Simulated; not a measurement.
# LaTe: a relaxation

Wanted: a converged relaxation for LaTe, and a check of what comes out. The structure is shown as the input types it.

Method: DFT, r2SCAN, PAW with the program's default frozen-core files, scalar-relativistic; relaxation of cell and atoms.

**1. The structure to begin with**

It takes space group Fm-3m (No. 225, cubic). Conventional cell: a = 6.436 Å, b = 6.436 Å, c = 6.436 Å, α = 90.00°, β = 90.00°, γ = 90.00°. La (site symmetry m-3m) is surrounded by 6 Te at 3.22 Å. Te (site symmetry m-3m) has 6 La at 3.22 Å as nearest neighbours.

As a file:

```cif
data_structure
_symmetry_space_group_name_H-M 'Fm-3m'
_symmetry_Int_Tables_number 225
_cell_length_a 6.4360
_cell_length_b 6.4360
_cell_length_c 6.4360
_cell_angle_alpha 90.000
_cell_angle_beta 90.000
_cell_angle_gamma 90.000
_cell_volume 266.59
loop_
_atom_site_label
_atom_site_type_symbol
_atom_site_symmetry_multiplicity
_atom_site_Wyckoff_symbol
_atom_site_fract_x
_atom_site_fract_y
_atom_site_fract_z
_atom_site_occupancy
La1 La 4 a 0.00000 0.00000 0.00000 1
Te1 Te 4 b 0.50000 0.00000 0.00000 1
```

**2. The calculation**

input.yaml reads:

```yaml
crystal:
  lattice:
    - [0.0, 3.218, 3.218]
    - [3.218, 0.0, 3.218]
    - [3.218, 3.218, 0.0]
  atoms:
    - { symbol: La, position: [0.0, 0.0, 0.0] }
    - { symbol: Te, position: [0.5, 0.5, 0.5] }
kpoints:
  mp_grid: { grid: [10, 10, 10] }
scf:
  occupations: { method: fermi_dirac, width: 0.1 }
  max_iter: 100
hamiltonian:
  xc: r2scan
  pseudopotentials: { kind: paw }
relax:
  f_tol: 0.002
  max_steps: 80
  cell: {}
output:
  forces: true
  stress: true
basis:
  ecutrho_ratio: 0
```

On the command line:

```sh
$ dft run input.yaml --threads 1 --pin off --max-ram 3072MiB --backend cpu --events-out ev --progress --plain --runs-dir out
```

**Question.** How will this run end, and is anything wrong with its input?

The program refused the input before any cycle. Its message: «invalid value for `basis.ecutrho_ratio`: must be in [1, 1024]; got 0»

In the input, basis.ecutrho_ratio is 0. A value lies outside the range that the key allows.

Remedy: delete basis.ecutrho_ratio (the default then holds).
